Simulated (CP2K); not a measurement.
**CH5OSn (SMILES [CH3][SnH][OH]): a chain of runs**

We compute a geometry optimisation (doublet CH5OSn, PM3), then energy and gradient (singlet CH5OSn−, PM3), then a geometry optimisation (singlet CH5OSn−, PM3), then energy and forces (doublet CH5OSn, PM3) of CH5OSn. 

The results are computed with CP2K 2026.2.

2 further runs of the same task are left out: 1 that didn't finish, 1 set aside as unsound or not needed.

## (1) The structure to begin with

CH5OSn: 8 atoms, total charge 0, spin state doublet. SMILES: `[CH3][SnH][OH]`. Geometry: a GFN2-xTB relaxation, a rough one for these elements and not checked as a minimum. This is one conformer, not always the lowest. The run starts from this shape.

Bond lengths: C1–Sn2 2.348 Å, Sn2–O3 2.041 Å, C1–H4 1.082 Å, C1–H5 1.085 Å, C1–H6 1.083 Å, Sn2–H7 1.908 Å, O3–H8 0.953 Å. Angles: C1–Sn2–O3 100.6°, C1–Sn2–H7 113.0°, O3–Sn2–H7 95.4°, Sn2–C1–H4 110.7°, Sn2–C1–H5 108.2°, Sn2–C1–H6 105.0°, Sn2–O3–H8 121.8°, H4–C1–H5 110.9°, H4–C1–H6 111.0°, H5–C1–H6 110.9°.

## (2) A structure relaxation at PM3 (run 1)

File molecule.xyz:

```xyz
8

C     -0.875580     0.965130    -0.071450
Sn     1.268360     0.069770     0.264970
O      0.817530    -1.907630     0.490730
H     -0.814850     2.013300    -0.332560
H     -1.447950     0.826230     0.839820
H     -1.297050     0.386810    -0.884940
H      2.244950    -0.154450    -1.359240
H      0.104600    -2.199150     1.052660
```

File run.inp:

```
&GLOBAL
 PROJECT run
 RUN_TYPE GEO_OPT
 PRINT_LEVEL LOW
&END GLOBAL
&FORCE_EVAL
 METHOD QUICKSTEP
 &DFT
  CHARGE 0
  MULTIPLICITY 2
  UNRESTRICTED_KOHN_SHAM T
  &QS
   METHOD PM3
   EPS_DEFAULT 1.0E-10
   &SE
    &COULOMB
     CUTOFF [angstrom] 50
     RC_RANGE [angstrom] 0
    &END COULOMB
    &EXCHANGE
     CUTOFF [angstrom] 50
     RC_RANGE [angstrom] 0
    &END EXCHANGE
   &END SE
  &END QS
  &POISSON
   PERIODIC NONE
   POISSON_SOLVER ANALYTIC
  &END POISSON
  &SCF
   SCF_GUESS ATOMIC
   EPS_SCF 1.0E-06
   MAX_SCF 100
   &DIAGONALIZATION
    ALGORITHM STANDARD
   &END DIAGONALIZATION
   &MIXING
    METHOD DIRECT_P_MIXING
    ALPHA 0.4
   &END MIXING
  &END SCF
  &PRINT
   &MOMENTS
    PERIODIC F
    REFERENCE COM
    MAX_MOMENT 1
   &END MOMENTS
   &MULLIKEN OFF
   &END MULLIKEN
   &HIRSHFELD OFF
   &END HIRSHFELD
  &END PRINT
 &END DFT
 &SUBSYS
  &CELL
   ABC [angstrom] 13.7 14.2 12.4
   PERIODIC NONE
  &END CELL
  &TOPOLOGY
   COORD_FILE_NAME molecule.xyz
   COORD_FILE_FORMAT XYZ
   &CENTER_COORDINATES
   &END CENTER_COORDINATES
  &END TOPOLOGY
 &END SUBSYS
&END FORCE_EVAL
&MOTION
 &GEO_OPT
  OPTIMIZER LBFGS
  MAX_ITER 100
  MAX_FORCE 4.5E-04
  RMS_FORCE 3.0E-04
 &END GEO_OPT
 &PRINT
  &TRAJECTORY
   &EACH
    GEO_OPT 1
   &END EACH
  &END TRAJECTORY
  &FORCES ON
   &EACH
    GEO_OPT 1
   &END EACH
  &END FORCES
  &RESTART OFF
  &END RESTART
  &RESTART_HISTORY OFF
  &END RESTART_HISTORY
 &END PRINT
&END MOTION
```

Launch:

```
$ OMP_NUM_THREADS=1 cp2k.psmp -i run.inp -o run.out
```

The program printed:

```text
CP2K| version string:                                       CP2K version 2026.2
[...]
 GLOBAL| Method name                                                        CP2K
[...]
 GLOBAL| Run type                                                        GEO_OPT
[...]
                             - Atoms:                                          8
[...]
                             - Spherical basis functions:                     17
[...]
 Number of electrons:                                                         10
[...]
     1 P_Mix/Diag. 0.40E+00    0.0     0.43280694       -16.7975949305 -1.68E+01
[...]
  *** SCF run converged in    31 steps ***
[...]
 ENERGY| Total FORCE_EVAL ( QS ) energy [hartree]            -20.936873067077382
[...]
 OPT| Step number                                                              1
[...]
 OPT| Total energy [hartree]                                      -20.9545813967
[...]
 OPT| Step number                                                             32
[...]
 OPT| Total energy [hartree]                                      -20.9621415799
[...]
 OPT| Step number                                                             33
[...]
 OPT| Total energy [hartree]                                      -20.9621428410
[...]
 ***                    GEOMETRY OPTIMIZATION COMPLETED                      ***
[...]
    10 DIIS/Diag.  0.43E-06    0.0     0.00000089       -20.9621428410 -8.62E-12
  *** SCF run converged in    10 steps ***
  Core-core repulsion energy [eV]:                            825.16627436906106
  Core Hamiltonian energy [eV]:                              -897.54761938477952
  Two-electron integral energy [eV]:                         -996.05514057327377
  Electronic energy [eV]:                                   -1395.57518967141664
  Total energy [eV]:                                         -570.40891530235547
  Atomic reference energy [eV]:                               569.24739114449062
  Heat of formation [kcal/mol]:                               -26.78538552254838
[...]
 SE_DIPOLE| Moment [Debye]          0.87007975      -1.45639816      -0.96105659
 SE_DIPOLE| Derivative [a.u.]       0.00000000       0.00000000       0.00000000
 ENERGY| Total FORCE_EVAL ( QS ) energy [hartree]            -20.962142840997828
[...]
```

Run time: 2.3 s. Hardware: 1 thread of Arm Neoverse N1, shared host; peak memory 0.14 GiB.

The path in brief:

| step | energy from the first frame kept (eV) | largest force (eV/Å) |
| --- | --- | --- |
| 1 | 0.0000 | 1.3206 |
| 3 | -0.1268 | 0.9195 |
| 5 | -0.1588 | 0.3489 |
| 7 | -0.1834 | 0.5009 |
| 9 | -0.1935 | 0.1473 |
| 11 | -0.1987 | 0.1629 |
| 13 | -0.2005 | 0.0898 |
| 15 | -0.2027 | 0.0715 |
| 17 | -0.2037 | 0.0476 |
| 19 | -0.2041 | 0.0582 |
| 21 | -0.2044 | 0.0347 |
| 23 | -0.2048 | 0.0664 |
| 25 | -0.2052 | 0.0393 |
| 27 | -0.2054 | 0.0293 |
| 29 | -0.2056 | 0.0237 |
| 31 | -0.2057 | 0.0189 |
| 33 | -0.2058 | 0.0176 |
| 34 | -0.2058 | 0.0176 |

After the run. Bond lengths: C1–Sn2 2.121 Å, Sn2–O3 1.963 Å, C1–H4 1.092 Å, C1–H5 1.092 Å, C1–H6 1.093 Å, Sn2–H7 1.688 Å, O3–H8 0.940 Å. Angles: C1–Sn2–O3 108.0°, C1–Sn2–H7 111.1°, O3–Sn2–H7 105.0°, Sn2–C1–H4 111.4°, Sn2–C1–H5 111.6°, Sn2–C1–H6 110.6°, Sn2–O3–H8 121.1°, H4–C1–H5 107.8°, H4–C1–H6 107.7°, H5–C1–H6 107.6°.

## (3) The singlet anion: energy and forces at PM3 (run 2)

File molecule.xyz:

```xyz
8

C      5.681078     8.097484     6.253207
Sn     7.570889     7.174768     6.530396
O      7.270649     5.263926     6.863608
H      5.786088     9.155893     6.005059
H      5.063416     8.025306     7.150466
H      5.135521     7.617868     5.436192
H      8.489327     7.233152     5.115858
H      6.615042     4.975013     7.471524
```

File qs.inp:

```
&GLOBAL
    PROJECT_NAME qs
    RUN_TYPE ENERGY_FORCE
    PRINT_LEVEL MEDIUM
&END GLOBAL
&FORCE_EVAL
    METHOD QS
    &DFT
        CHARGE -1
        &QS
            METHOD PM3
            EPS_DEFAULT 1.0E-10
            &SE
                &COULOMB
                    CUTOFF [angstrom] 50
                    RC_RANGE [angstrom] 0
                &END COULOMB
                &EXCHANGE
                    CUTOFF [angstrom] 50
                    RC_RANGE [angstrom] 0
                &END EXCHANGE
            &END SE
        &END QS
        &POISSON
            PERIODIC NONE
            POISSON_SOLVER ANALYTIC
        &END POISSON
        &SCF
            SCF_GUESS ATOMIC
            EPS_SCF 1.0E-06
            MAX_SCF 80
            ADDED_MOS 2
            &DIAGONALIZATION
                ALGORITHM STANDARD
            &END DIAGONALIZATION
            &MIXING
                METHOD DIRECT_P_MIXING
                ALPHA 0.4
            &END MIXING
        &END SCF
        &PRINT
            &MOMENTS
                PERIODIC F
                REFERENCE COM
                MAX_MOMENT 1
            &END MOMENTS
            &MO ON
                ENERGIES T
                OCCUPATION_NUMBERS T
                NDIGITS 6
                &EACH
                    QS_SCF 0
                &END EACH
                ADD_LAST NUMERIC
            &END MO
            &HIRSHFELD OFF
            &END HIRSHFELD
        &END PRINT
    &END DFT
    &SUBSYS
        &CELL
            ABC 13.4 14.2 12.4
            PERIODIC NONE
        &END CELL
        &TOPOLOGY
            COORD_FILE_NAME molecule.xyz
            COORD_FILE_FORMAT XYZ
            &CENTER_COORDINATES
            &END CENTER_COORDINATES
        &END TOPOLOGY
    &END SUBSYS
    &PRINT
        &FORCES ON
        &END FORCES
    &END PRINT
&END FORCE_EVAL
```

Launch:

```
$ OMP_NUM_THREADS=1 cp2k.psmp -i qs.inp -o qs.out
```

The program printed:

```text
CP2K| version string:                                       CP2K version 2026.2
[...]
 GLOBAL| Method name                                                        CP2K
[...]
 GLOBAL| Run type                                                   ENERGY_FORCE
[...]
                             - Atoms:                                          8
[...]
                             - Spherical basis functions:                     17
[...]
 Number of electrons:                                                         20
[...]
     1 P_Mix/Diag. 0.40E+00    0.0     0.81957248       -16.9447772842 -1.69E+01
[...]
    21 DIIS/Diag.  0.16E-06    0.0     0.00000087       -21.0375565391 -1.70E-12
  *** SCF run converged in    21 steps ***
  Core-core repulsion energy [eV]:                            825.16619767926727
  Core Hamiltonian energy [eV]:                              -917.71982836036045
  Two-electron integral energy [eV]:                         -959.81479141479542
  Electronic energy [eV]:                                   -1397.62722406775811
  Total energy [eV]:                                         -572.46102638849084
  Atomic reference energy [eV]:                               569.24739114449062
  Heat of formation [kcal/mol]:                               -74.10819513012201
[...]
 SE_DIPOLE| Moment [Debye]          2.53249317      -0.17936061       1.26866087
 SE_DIPOLE| Derivative [a.u.]       0.00000000       0.00000000       0.00000000
 ENERGY| Total FORCE_EVAL ( QS ) energy [hartree]            -21.037556539064905
 FORCES| Atomic forces [hartree/bohr]
 FORCES|   Atom     x               y               z               |f|
 FORCES|      1 -1.87254187E-02  3.13597029E-03 -1.12819484E-02   2.20852434E-02
 FORCES|      2  2.11314421E-02  3.31347183E-02  2.14506966E-02   4.47725339E-02
 FORCES|      3 -3.21481324E-03 -4.31778075E-02 -3.50572700E-03   4.34390171E-02
 FORCES|      4  1.75872070E-03 -6.53267837E-04  6.11453405E-04   1.97325433E-03
 FORCES|      5  2.25814572E-03 -9.15979228E-04  6.79196890E-04   2.52973288E-03
 FORCES|      6 -1.87218742E-03  1.80535287E-03  8.39119267E-04   2.73285672E-03
 FORCES|      7 -9.30146458E-04 -2.90699039E-03 -9.79673917E-03   1.02611824E-02
 FORCES|      8 -4.05742756E-04  9.57800350E-03  1.00394843E-03   9.63901917E-03
 FORCES| Sum     8.32667268E-17  6.73072709E-16 -5.55111512E-17
 FORCES| Total atomic force                                       6.80471680E-16
[...]
```

Wall time 0.49 s (1 thread of Arm Neoverse N1, shared host); peak memory 0.14 GiB.

## (4) The singlet anion: a structure relaxation at PM3 (run 3)

molecule.xyz is that of step 3.

File job.inp:

```
&global
  project_name job
  run_type GEO_OPT
  print_level LOW
&end global

&force_eval
  method QUICKSTEP
  &dft
    charge -1
    ! Quickstep
    &qs
      method PM3
      eps_default 1.0E-10
      &se
        &coulomb
          cutoff [angstrom] 50
          rc_range [angstrom] 0
        &end coulomb
        &exchange
          cutoff [angstrom] 50
          rc_range [angstrom] 0
        &end exchange
      &end se
    &end qs
    ! cluster boundary conditions
    &poisson
      periodic NONE
      poisson_solver ANALYTIC
    &end poisson
    &scf
      scf_guess ATOMIC
      eps_scf 1.0E-06
      max_scf 80
      added_mos 2
      &diagonalization
        algorithm STANDARD
      &end diagonalization
      &mixing
        method DIRECT_P_MIXING
        alpha 0.4
      &end mixing
    &end scf
    ! extra output
    &print
      &moments
        periodic F
        reference COM
        max_moment 1
      &end moments
      &mulliken OFF
      &end mulliken
      &hirshfeld OFF
      &end hirshfeld
    &end print
  &end dft
  &subsys
    &cell
      abc 13.4 14.2 12.4
      periodic NONE
    &end cell
    &topology
      coord_file_name molecule.xyz
      coord_file_format XYZ
      &center_coordinates
      &end center_coordinates
    &end topology
  &end subsys
&end force_eval

&motion
  &geo_opt
    optimizer LBFGS
    max_iter 100
    max_force 4.5E-04
    rms_force 3.0E-04
  &end geo_opt
  ! extra output
  &print
    &trajectory
      &each
        geo_opt 1
      &end each
    &end trajectory
    &forces ON
      &each
        geo_opt 1
      &end each
    &end forces
    &restart OFF
    &end restart
    &restart_history OFF
    &end restart_history
  &end print
&end motion
```

Launch:

```
$ OMP_NUM_THREADS=1 cp2k.psmp job.inp > job.out
```

The program printed:

```text
CP2K| version string:                                       CP2K version 2026.2
[...]
 GLOBAL| Method name                                                        CP2K
[...]
 GLOBAL| Run type                                                        GEO_OPT
[...]
                             - Atoms:                                          8
[...]
                             - Spherical basis functions:                     17
[...]
 Number of electrons:                                                         20
[...]
     1 P_Mix/Diag. 0.40E+00    0.0     0.81957248       -16.9447772842 -1.69E+01
[...]
  *** SCF run converged in    21 steps ***
[...]
 ENERGY| Total FORCE_EVAL ( QS ) energy [hartree]            -21.037556539064905
[...]
 OPT| Step number                                                              1
[...]
 OPT| Total energy [hartree]                                      -21.0431073305
[...]
 OPT| Step number                                                             45
[...]
 OPT| Total energy [hartree]                                      -21.0502671175
[...]
 OPT| Step number                                                             46
[...]
 OPT| Total energy [hartree]                                      -21.0502673096
[...]
 ***                    GEOMETRY OPTIMIZATION COMPLETED                      ***
[...]
    11 DIIS/Diag.  0.59E-07    0.0     0.00000065       -21.0502673096 -8.17E-13
  *** SCF run converged in    11 steps ***
  Core-core repulsion energy [eV]:                            819.86948210920900
  Core Hamiltonian energy [eV]:                              -918.83408749005036
  Two-electron integral energy [eV]:                         -947.68459732935298
  Electronic energy [eV]:                                   -1392.67638615472674
  Total energy [eV]:                                         -572.80690404551785
  Atomic reference energy [eV]:                               569.24739114449062
  Heat of formation [kcal/mol]:                               -82.08432401592621
[...]
 SE_DIPOLE| Moment [Debye]          0.96768210      -0.58565324       0.17987110
 SE_DIPOLE| Derivative [a.u.]       0.00000000       0.00000000       0.00000000
 ENERGY| Total FORCE_EVAL ( QS ) energy [hartree]            -21.050267309632108
[...]
```

It took 2.1 s on 1 thread of Arm Neoverse N1, shared host; peak memory 0.14 GiB.

The path in brief:

| step | energy from the first frame kept (eV) | largest force (eV/Å) |
| --- | --- | --- |
| 1 | 0.0000 | 1.9843 |
| 3 | -0.0703 | 0.7658 |
| 5 | -0.1194 | 0.4804 |
| 7 | -0.1510 | 0.4844 |
| 9 | -0.1638 | 0.1961 |
| 11 | -0.1720 | 0.1358 |
| 13 | -0.1765 | 0.1231 |
| 15 | -0.1812 | 0.1521 |
| 17 | -0.1829 | 0.0529 |
| 19 | -0.1839 | 0.0599 |
| 21 | -0.1847 | 0.0731 |
| 23 | -0.1865 | 0.1911 |
| 25 | -0.1888 | 0.0709 |
| 27 | -0.1899 | 0.0935 |
| 29 | -0.1912 | 0.0616 |
| 31 | -0.1924 | 0.1338 |
| 33 | -0.1935 | 0.0373 |
| 35 | -0.1941 | 0.0408 |
| 37 | -0.1945 | 0.0465 |
| 39 | -0.1946 | 0.0192 |
| 41 | -0.1947 | 0.0270 |
| 43 | -0.1948 | 0.0183 |
| 45 | -0.1948 | 0.0105 |
| 47 | -0.1948 | 0.0076 |

After the run. Bond lengths: C1–Sn2 2.211 Å, Sn2–O3 2.053 Å, C1–H4 1.089 Å, C1–H5 1.089 Å, C1–H6 1.088 Å, Sn2–H7 1.716 Å, O3–H8 0.942 Å. Angles: C1–Sn2–O3 98.2°, C1–Sn2–H7 98.5°, O3–Sn2–H7 98.0°, Sn2–C1–H4 109.7°, Sn2–C1–H5 109.5°, Sn2–C1–H6 111.6°, Sn2–O3–H8 108.8°, H4–C1–H5 108.6°, H4–C1–H6 108.8°, H5–C1–H6 108.6°.

## (5) Energy and forces at PM3 (run 4)

File molecule.xyz:

```xyz
8

C      5.598794     8.158420     6.130460
Sn     7.536611     7.218124     6.631000
O      6.927572     5.257904     6.599390
H      5.755441     9.201887     5.860123
H      4.940805     8.118931     6.997154
H      5.110066     7.651070     5.300809
H      8.253907     7.271970     5.072663
H      6.877842     4.941480     7.485183
```

File molecule.inp:

```
&GLOBAL
  PROJECT_NAME molecule
  RUN_TYPE ENERGY_FORCE
  PRINT_LEVEL MEDIUM
&END

&FORCE_EVAL
  METHOD QS
  &DFT
    MULTIPLICITY 2
    UKS T
    &QS
      METHOD PM3
      EPS_DEFAULT 1.0E-10
      &SE
        &COULOMB
          CUTOFF [angstrom] 50
          RC_RANGE [angstrom] 0
        &END
        &EXCHANGE
          CUTOFF [angstrom] 50
          RC_RANGE [angstrom] 0
        &END
      &END
    &END
    &POISSON
      PERIODIC NONE
      POISSON_SOLVER ANALYTIC
    &END
    ! SCF settings
    &SCF
      SCF_GUESS ATOMIC
      EPS_SCF 1.0E-06
      MAX_SCF 100
      &DIAGONALIZATION
        ALGORITHM STANDARD
      &END
      &MIXING
        METHOD DIRECT_P_MIXING
        ALPHA 0.4
      &END
    &END
    ! extra output
    &PRINT
      &MOMENTS
        PERIODIC F
        REFERENCE COM
        MAX_MOMENT 1
      &END
      &MO ON
        ENERGIES T
        OCCUPATION_NUMBERS T
        NDIGITS 6
        &EACH
          QS_SCF 0
        &END
        ADD_LAST NUMERIC
      &END
      &HIRSHFELD OFF
      &END
    &END
  &END
  ! atoms, cell and kinds
  &SUBSYS
    &CELL
      ABC 13.3 14.3 12.4
      PERIODIC NONE
    &END
    &TOPOLOGY
      COORD_FILE_NAME molecule.xyz
      COORD_FILE_FORMAT XYZ
      &CENTER_COORDINATES
      &END
    &END
  &END
  ! extra output
  &PRINT
    &FORCES ON
    &END
  &END
&END
```

Launch:

```
$ OMP_NUM_THREADS=1 cp2k.psmp molecule.inp > molecule.out
```

The program printed:

```text
CP2K| version string:                                       CP2K version 2026.2
[...]
 GLOBAL| Method name                                                        CP2K
[...]
 GLOBAL| Run type                                                   ENERGY_FORCE
[...]
                             - Atoms:                                          8
[...]
                             - Spherical basis functions:                     17
[...]
 Number of electrons:                                                         10
[...]
     1 P_Mix/Diag. 0.40E+00    0.0     0.43048596       -16.7607122220 -1.68E+01
[...]
    22 DIIS/Diag.  0.13E-06    0.0     0.00000063       -20.9490449388 -5.11E-12
  *** SCF run converged in    22 steps ***
  Core-core repulsion energy [eV]:                            819.86945341263186
  Core Hamiltonian energy [eV]:                              -892.66370261842985
  Two-electron integral energy [eV]:                         -994.51650810529225
  Electronic energy [eV]:                                   -1389.92195667107603
  Total energy [eV]:                                         -570.05250325844418
  Atomic reference energy [eV]:                               569.24739114449062
  Heat of formation [kcal/mol]:                               -18.56632788487375
[...]
 SE_DIPOLE| Moment [Debye]         -0.67568045      -1.70518803      -2.03243485
 SE_DIPOLE| Derivative [a.u.]       0.00000000       0.00000000       0.00000000
 ENERGY| Total FORCE_EVAL ( QS ) energy [hartree]            -20.949044938819096
 FORCES| Atomic forces [hartree/bohr]
 FORCES|   Atom     x               y               z               |f|
 FORCES|      1  1.14590675E-02  1.88126219E-03  1.24017786E-02   1.69898054E-02
 FORCES|      2 -2.67392284E-02 -2.42904065E-02 -3.12543390E-02   4.77686496E-02
 FORCES|      3  1.46785437E-02  3.03266692E-02  1.25570912E-02   3.59561824E-02
 FORCES|      4 -3.06359488E-04  2.01317037E-04 -4.21704073E-04   5.58765613E-04
 FORCES|      5 -1.24947946E-03  2.95998467E-04 -3.24507359E-04   1.32443159E-03
 FORCES|      6  2.90696914E-03 -3.05012527E-03 -8.49156660E-04   4.29823228E-03
 FORCES|      7  3.44645360E-03  2.59612603E-03  1.01605406E-02   1.10387725E-02
 FORCES|      8 -4.19596662E-03 -7.96084121E-03 -2.26970332E-03   9.28076946E-03
 FORCES| Sum     1.59594560E-16 -4.51028104E-16  3.19189120E-16
 FORCES| Total atomic force                                       5.75133435E-16
[...]
```

Run time: 0.51 s. Hardware: 1 thread of Arm Neoverse N1, shared host; peak memory 0.14 GiB.

## (6) Outcome

| quantity | value |
| --- | --- |
| run 1, PM3: total energy at the end | -20.96214 Eh |
| run 1, PM3: dipole moment | 1.95 D |
| run 1, PM3: heat of formation | -26.8 kcal/mol |
| singlet anion, run 2: total energy | -21.03756 Eh |
| singlet anion, run 2: HOMO energy | -2.31 eV |
| singlet anion, run 2: LUMO energy | 5.92 eV |
| singlet anion, run 2: HOMO–LUMO gap | 8.22 eV |
| singlet anion, run 2: heat of formation at this unrelaxed shape | -74.1 kcal/mol |
| singlet anion, run 2: largest force on an atom | 2.302 eV/Å |
| singlet anion, run 3: total energy at the end | -21.05027 Eh |
| singlet anion, run 3: heat of formation | -82.1 kcal/mol |
| run 4, PM3: total energy | -20.94904 Eh |
| run 4, PM3: dipole moment | 2.74 D |
| run 4, PM3: HOMO energy (highest over α and β) | -9.66 eV |
| run 4, PM3: heat of formation at this unrelaxed shape | -18.6 kcal/mol |
| run 4, PM3: largest force on an atom | 2.456 eV/Å |
| adiabatic electron affinity (to the singlet anion, no zero-point term) | 2.398 eV |

**Reading.** The adiabatic electron affinity (to the singlet anion, no zero-point term) is 2.40 eV (55 kcal/mol). The largest force (run 4, PM3) is 2.46 eV/Å: the shape isn't a stationary point for this species at this level. The optimisation (run 1, PM3) took 33 steps. The optimisation (singlet anion, run 3) took 46 steps.
